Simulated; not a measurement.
# UBHLYP/STO-3G run of MgNH2 (SMILES [NH2][Mg])

Aim: the electronic atomisation energy of MgNH2 at UBHLYP/STO-3G, from 4 runs. 

The results are computed with an electronic-structure code.

43 further runs of the same task are left out: 3 that didn't finish, 40 set aside as unsound or not needed.

### Step 1. Starting point

MgNH2: 4 atoms, total charge 0, spin state doublet. As SMILES, `[NH2][Mg]`. The coordinates come from a PBE0-D4/def2-TZVP relaxation.

Bond lengths: N1–Mg2 1.898 Å, N1–H3 1.010 Å, N1–H4 1.010 Å. Angles: Mg2–N1–H3 126.3°, Mg2–N1–H4 126.3°, H3–N1–H4 107.4°.

### Step 2. A single-point energy at UBHLYP/STO-3G

input.yaml reads:

```yaml
crystal:
  periodic: [false, false, false]
  atoms:
    - {symbol: "N", position_ang: [-0.135800, -0.005100, -0.096000]}
    - {symbol: Mg, position_ang: [1.484600, -0.114400, 0.885900]}
    - {symbol: H, position_ang: [-0.988500, -0.510500, 0.099100]}
    - {symbol: H, position_ang: [-0.304600, 0.569700, -0.909400]}
basis:
  gaussian:
    orbitals: STO-3G
magnetization:
  spin_polarized: true
  initial_magnetization: 1
hamiltonian:
  xc: {name: BHLYP}
accuracy: high
```

Command:

```sh
dft run input.yaml --threads 1 --pin off --max-ram 2610MiB --events-out events.jsonl --progress --plain --runs-dir runs
```

The log of the run:

```text
Warning: RAYON_NUM_THREADS=1 ignored (pool sized by the plan → 1); use --threads N
Functional definition: BHLYP
  name "BHLYP"
  parameter a = 0.5
  exchange = (1 - a)*b88_x + a*exact_x
  correlation = lyp_c
265 factors; integrals over basis functions are off by at most 5.7e-8 eV
mean field evaluation 1: about -6872.8713 eV, gradient 1.8e1 eV
mean field evaluation 2: about -6874.1796 eV, gradient 1.2e1 eV
mean field evaluation 4: about -6875.1466 eV, gradient 8.0e-1 eV
mean field evaluation 8: about -6875.3679 eV, gradient 6.4e-2 eV
mean field evaluation 16: about -6875.3680 eV, gradient 1.2e-5 eV
mean field -6875.36797545 eV, -252.6651128059 hartree, gradient 3.2e-8 eV, S^2 0.751040; 0 other end points of the search recorded, 0 dependent functions left out
reference -6875.36799340 eV, -252.6651134657 hartree; 11, 10 occupied and 5, 6 virtual orbitals, 265 factors
Total energy: -6875.36799340 eV, -252.6651134657 hartree
```

Run time: 2 s. Hardware: 1 thread of Arm Neoverse V1, shared host; peak memory 0.12 GiB.

### Step 3. The H atom at the same level

in.yaml reads:

```yaml
crystal:
  periodic: [false, false, false]
  atoms:
    - {symbol: H, position_ang: [0.000000, 0.000000, 0.000000]}
basis:
  gaussian: {orbitals: STO-3G}
accuracy: high
hamiltonian: {xc: {name: BHLYP}}
magnetization: {spin_polarized: true, initial_magnetization: 1}
```

Command:

```sh
dft run in.yaml --threads 1 --pin off --max-ram 2610MiB --events-out events.jsonl --progress --plain --runs-dir runs
```

The log of the run (excerpt; [...] marks lines left out):

```text
Warning: RAYON_NUM_THREADS=1 ignored (pool sized by the plan → 1); use --threads N
[... 5 set-up lines as earlier in the session ...]
1 factors; integrals over basis functions are off by at most 4.6e-10 eV
mean field evaluation 1: about -12.6441 eV, gradient 0.0e0 eV
mean field evaluation 2: about -12.6441 eV, gradient 0.0e0 eV
mean field -12.64407579 eV, -0.4646612147 hartree, gradient 0.0e0 eV, S^2 0.750000; 0 other end points of the search recorded, 0 dependent functions left out
reference -12.64408485 eV, -0.4646615477 hartree; 1, 0 occupied and 0, 1 virtual orbitals, 1 factors
Total energy: -12.64408485 eV, -0.4646615477 hartree
```

Wall time 0.08 s (1 thread of Arm Neoverse V1, shared host).

### Step 4. The Mg atom at the same level

molecule.yaml reads:

```yaml
crystal:
  periodic: [false, false, false]
  atoms:
    - {symbol: Mg, position_ang: [0.000000, 0.000000, 0.000000]}
basis:
  gaussian: {orbitals: STO-3G}
hamiltonian: {xc: {name: BHLYP}}
total_charge: 0
accuracy: high
```

Run the same way, it converges to -197.45836 Eh (log not shown).

### Step 5. The N atom

input.yaml reads:

```yaml
crystal:
  periodic: [false, false, false]
  atoms:
    - {symbol: N, position_ang: [0.000000, 0.000000, 0.000000]}
basis:
  gaussian:
    orbitals: STO-3G
magnetization:
  spin_polarized: true
  initial_magnetization: 3
hamiltonian:
  xc: {name: BHLYP}
accuracy: high
```

Run the same way, it converges to -53.88610 Eh (log not shown).

### Step 6. Summary of results

Level: UBHLYP/STO-3G.

```
                     quantity          value
       molecule: total energy  -252.66511 Eh
               molecule: ⟨S²⟩          0.751
         H atom: total energy    -0.46466 Eh
                 H atom: ⟨S²⟩          0.750
        Mg atom: total energy  -197.45836 Eh
         N atom: total energy   -53.88610 Eh
                 N atom: ⟨S²⟩          3.750
electronic atomisation energy      10.649 eV
```

Taking the molecule apart into free atoms costs 10.65 eV (246 kcal/mol), before zero-point energy and without spin-orbit coupling. In a minimal basis such a difference can be off by several eV, whatever the method.
